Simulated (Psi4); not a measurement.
# H2 (hydrogen) at B3LYP/aug-cc-pVTZ, part 2 of 2

Psi4 1.11. Earlier steps stand in the parts before.

## (3) The triplet: a single-point energy at UB3LYP/aug-cc-pVTZ

calc.dat reads:

```
memory 1600 MB

molecule {
  0 3
  H      0.319300    -0.099200     0.165500
  H     -0.319300     0.099200    -0.165500
  symmetry c1
}

set basis aug-cc-pVTZ
set reference uks
set puream true
set e_convergence 1e-09
set d_convergence 1e-08
set scf_type pk
set dft_radial_points 99
set dft_spherical_points 590
set maxiter 100

e_tot, wfn = energy('b3lyp', return_wfn=True)
oeprop(wfn, 'DIPOLE', 'LOWDIN_CHARGES', 'QUADRUPOLE')
```

Launch:

```
$ psi4 -n 1 calc.dat calc.out
```

calc.out:

```text
Psi4 1.11 release

   => Loading Basis Set <=

    Name: AUG-CC-PVTZ
    Role: ORBITAL
    Keyword: BASIS

         ---------------------------------------------------------
                                   SCF
                              UKS Reference
                        1 Threads,   1525 MiB Core
         ---------------------------------------------------------

  ==> Geometry <==

    Molecular point group: c1
    Full point group: D_inf_h

    Geometry (in Angstrom), charge = 0, multiplicity = 3:

       Center              X                  Y                   Z               Mass
    ------------   -----------------  -----------------  -----------------  -----------------
         H            0.373072888321     0.000000000000     0.000000000000     1.007825032230
         H           -0.373072888321    -0.000000000000     0.000000000000     1.007825032230

  Running in c1 symmetry.

  Rotational constants: A = ************  B =     60.08886  C =     60.08886 [cm^-1]
  Rotational constants: A = ************  B = 1801418.77025  C = 1801418.77025 [MHz]
  Nuclear repulsion =    0.709214241018519

  Charge       = 0
  Multiplicity = 3
  Electrons    = 2
  Nalpha       = 2
  Nbeta        = 0

  ==> Algorithm <==

  SCF Algorithm Type is PK.
  DIIS enabled.
  MOM disabled.
  Fractional occupation disabled.
  Guess Type is SAD.
  Energy threshold   = 1.00e-09
  Density threshold  = 1.00e-08
  Integral threshold = 1.00e-12

  ==> Primary Basis <==

  Basis Set: AUG-CC-PVTZ
    Blend: AUG-CC-PVTZ
    Number of shells: 18
    Number of basis functions: 46
    Number of Cartesian functions: 50
    Spherical Harmonics?: true
    Max angular momentum: 2

  ==> DFT Potential <==

   => LibXC <=

    Version 7.1.2

   => Composite Functional: B3LYP <=

    B3LYP Hyb-GGA Exchange-Correlation Functional

    Deriv               =              1
    GGA                 =           TRUE
    Meta                =          FALSE

    Exchange Hybrid     =           TRUE
    MP2 Hybrid          =          FALSE

   => Exchange Functionals <=

    0.0800   Slater exchange
    0.7200         Becke 88

   => Exact (HF) Exchange <=

    0.2000               HF

   => Correlation Functionals <=

    0.1900   Vosko, Wilk & Nusair (VWN5_RPA)
    0.8100   Lee, Yang & Parr

   => LibXC Density Thresholds  <==

    XC_HYB_GGA_XC_B3LYP:  1.00E-15

   => Molecular Quadrature <=

    Radial Scheme          =       TREUTLER
    Pruning Scheme         =           NONE
    Nuclear Scheme         =       TREUTLER

    Blocking Scheme        =         OCTREE
    BS radius alpha        =              1
    Pruning alpha          =              1
    Radial Points          =             99
    Spherical Points       =            590
    Total Points           =         114122
    Total Blocks           =            906
    Max Points             =            256
    Max Functions          =             46
    Weights Tolerance      =       1.00E-15

  ==> Integral Setup <==

  Using in-core PK algorithm.
   Calculation information:
      Number of atoms:                   2
      Number of AO shells:              18
      Number of primitives:             22
      Number of atomic orbitals:        50
      Number of basis functions:        46

      Integral cutoff                 1.00e-12
      Number of threads:                 1

  Performing in-core PK
  Using 1169642 doubles for integral storage.
  We computed 14706 shell quartets total.
  Whereas there are 14706 unique shell quartets.

  ==> DiskJK: Disk-Based J/K Matrices <==

    J tasked:                  Yes
    K tasked:                  Yes
    wK tasked:                  No
    Memory [MiB]:              986
    Schwarz Cutoff:          1E-12

  Cached 100.0% of DFT collocation blocks in 0.154 [GiB].

  Minimum eigenvalue in the overlap matrix is 5.5827388003E-05.
  Reciprocal condition number of the overlap matrix is 1.1170909421E-05.
    Using symmetric orthogonalization.

  ==> Pre-Iterations <==

  SCF Guess: Superposition of Atomic Densities via on-the-fly atomic UHF (no occupation information).

   -------------------------
    Irrep   Nso     Nmo
   -------------------------
     A         46      46
   -------------------------
    Total      46      46
   -------------------------

  ==> Iterations <==

                        Total Energy        Delta E     RMS |[F,P]|

   @UKS iter SAD:    -0.93192238990299   -9.31922e-01   0.00000e+00
   @UKS iter   1:    -0.78307013573822    1.48852e-01   1.90232e-03 ADIIS/DIIS
   @UKS iter   2:    -0.79492288826025   -1.18528e-02   5.06723e-04 ADIIS/DIIS
   @UKS iter   3:    -0.79548734905433   -5.64461e-04   3.27693e-05 DIIS
   @UKS iter   4:    -0.79549086825104   -3.51920e-06   2.07115e-06 DIIS
   @UKS iter   5:    -0.79549089582686   -2.75758e-08   2.90647e-07 DIIS
   @UKS iter   6:    -0.79549089606524   -2.38379e-10   7.35155e-09 DIIS
  Energy and wave function converged.

  ==> Post-Iterations <==

   Electrons on quadrature grid:
      Nalpha   =    2.0000255815 ; deviation = 2.558e-05
      Nbeta    =    0.0000000000 ; deviation = 0.000e+00
      Ntotal   =    2.0000255815 ; deviation = 2.558e-05

   @Spin Contamination Metric:   0.000000000E+00
   @S^2 Expected:                2.000000000E+00
   @S^2 Observed:                2.000000000E+00
   @S   Expected:                1.000000000E+00
   @S   Observed:                1.000000000E+00

    Orbital Energies [Eh]
    ---------------------

    Alpha Occupied:

       1A     -0.683962     2A     -0.117414

    Alpha Virtual:

       3A     -0.016152     4A      0.037650     5A      0.063186
       6A      0.063186     7A      0.161279     8A      0.188411
       9A      0.188411    10A      0.254987    11A      0.261676
      12A      0.515709    13A      0.590265    14A      0.590266
      15A      0.624374    16A      0.624374    17A      0.685793
      18A      0.685793    19A      0.688339    20A      0.834339
      21A      0.858691    22A      0.858692    23A      0.874123
      24A      0.874123    25A      1.186612    26A      1.620040
      27A      1.620040    28A      1.849231    29A      2.118804
      30A      2.414465    31A      3.059711    32A      3.059711
      33A      3.130158    34A      3.130158    35A      3.597183
      36A      3.926892    37A      3.926892    38A      3.929241
      39A      3.929241    40A      4.026714    41A      4.026714
      42A      4.682832    43A      5.203136    44A      5.203136
      45A      5.394258    46A      6.389010

    Beta Occupied:

    Beta Virtual:

       1A     -0.272265     2A      0.026047     3A      0.026258
       4A      0.124429     5A      0.124429     6A      0.139181
       7A      0.241458     8A      0.244740     9A      0.244740
      10A      0.339622    11A      0.364212    12A      0.648666
      13A      0.649209    14A      0.649210    15A      0.760941
      16A      0.760941    17A      0.790086    18A      0.790086
      19A      0.802315    20A      0.940078    21A      0.940078
      22A      0.962159    23A      0.963737    24A      0.963737
      25A      1.376891    26A      1.767811    27A      1.767811
      28A      1.988567    29A      2.407142    30A      2.698004
      31A      3.327194    32A      3.327194    33A      3.332295
      34A      3.332295    35A      3.893846    36A      4.136898
      37A      4.136898    38A      4.175256    39A      4.175256
      40A      4.261804    41A      4.261804    42A      4.938980
      43A      5.473452    44A      5.473452    45A      5.688097
      46A      6.788640

    Final Occupation by Irrep:
              A
    DOCC [     0 ]
    SOCC [     2 ]
    NA   [     2 ]
    NB   [     0 ]

  @UKS Final Energy:    -0.79549089606524

   => Energetics <=

    Nuclear Repulsion Energy =              0.7092142410185193
    One-Electron Energy =                  -1.8402175926397275
    Two-Electron Energy =                   0.8429899898826263
    DFT Exchange-Correlation Energy =      -0.5074775343266573
    Empirical Dispersion Energy =           0.0000000000000000
    VV10 Nonlocal Energy =                  0.0000000000000000
    Total Energy =                         -0.7954908960652394

  UHF NO Occupations:
  HONO-1 :    1  A 1.0000000
  HONO-0 :    2  A 1.0000000
  LUNO+0 :    3  A 0.0000000
  LUNO+1 :    4  A 0.0000000
  LUNO+2 :    5  A 0.0000000
  LUNO+3 :    6  A 0.0000000

Computation Completed

Properties will be evaluated at   0.000000,   0.000000,   0.000000 [a0]

Properties computed using the SCF density matrix

 Multipole Moments:

 ------------------------------------------------------------------------------------
     Multipole            Electronic (a.u.)      Nuclear  (a.u.)        Total (a.u.)
 ------------------------------------------------------------------------------------

 L = 1.  Multiply by 2.5417464519 to convert [e a0] to [Debye]
 Dipole X            :          0.0000000            0.0000000            0.0000000
 Dipole Y            :         -0.0000000            0.0000000           -0.0000000
 Dipole Z            :          0.0000000            0.0000000            0.0000000
 Magnitude           :                                                    0.0000000

 ------------------------------------------------------------------------------------

	total time  =          1 seconds =       0.02 minutes

Properties will be evaluated at   0.000000,   0.000000,   0.000000 [a0]
OEProp: No title given, name of density matrix used for the following properties is 'SCF alpha density'

 Multipole Moments:

 ------------------------------------------------------------------------------------
     Multipole            Electronic (a.u.)      Nuclear  (a.u.)        Total (a.u.)
 ------------------------------------------------------------------------------------

 L = 1.  Multiply by 2.5417464519 to convert [e a0] to [Debye]
 Dipole X            :          0.0000000            0.0000000            0.0000000
 Dipole Y            :         -0.0000000            0.0000000           -0.0000000
 Dipole Z            :          0.0000000            0.0000000            0.0000000
 Magnitude           :                                                    0.0000000

 L = 2.  Multiply by 1.3450342976 to convert [e a0^2] to [Debye ang]
 Quadrupole XX       :         -8.0980092            0.9940657           -7.1039435
 Quadrupole XY       :         -0.0000000            0.0000000           -0.0000000
 Quadrupole XZ       :          0.0000000            0.0000000            0.0000000
 Quadrupole YY       :         -2.7483019            0.0000000           -2.7483019
 Quadrupole YZ       :         -0.0000000            0.0000000           -0.0000000
 Quadrupole ZZ       :         -2.7483019            0.0000000           -2.7483019
 Traceless XX        :         -3.5664716            0.6627105           -2.9037611
 Traceless YY        :          1.7832358           -0.3313552            1.4518805
 Traceless ZZ        :          1.7832358           -0.3313552            1.4518805

 ------------------------------------------------------------------------------------
  Lowdin Charges: (a.u.)
   Center  Symbol    Alpha    Beta     Spin     Total
       1     H     1.00000  0.00000  1.00000 -0.00000
       2     H     1.00000  0.00000  1.00000  0.00000

  Total alpha =  2.00000, Total beta =  0.00000, Total charge =  0.00000

    Psi4 run time: 0:00:01.53
```

Wall time 2.1 s (1 thread of AMD EPYC 9R45 (Zen 5), shared host); peak memory 0.36 GiB.

## (4) Results

This closing draws on all 2 parts.

At B3LYP/aug-cc-pVTZ:

| quantity | value |
| --- | --- |
| singlet: total energy | -1.18002 Eh |
| singlet: dipole moment | 0.00 D |
| singlet: HOMO energy | -11.79 eV |
| singlet: LUMO energy | 0.40 eV |
| singlet: HOMO–LUMO gap | 12.19 eV |
| singlet: largest force on an atom | 0.117 eV/Å |
| triplet: total energy | -0.79549 Eh |
| triplet: dipole moment | 0.00 D |
| triplet: HOMO energy (highest over α and β) | -3.20 eV |
| triplet: ⟨S²⟩ | 2.000 |
| vertical energy of the triplet above the singlet | 10.463 eV |

**Reading.** At this shape the triplet lies 10.46 eV (1010 kJ/mol) above the singlet.
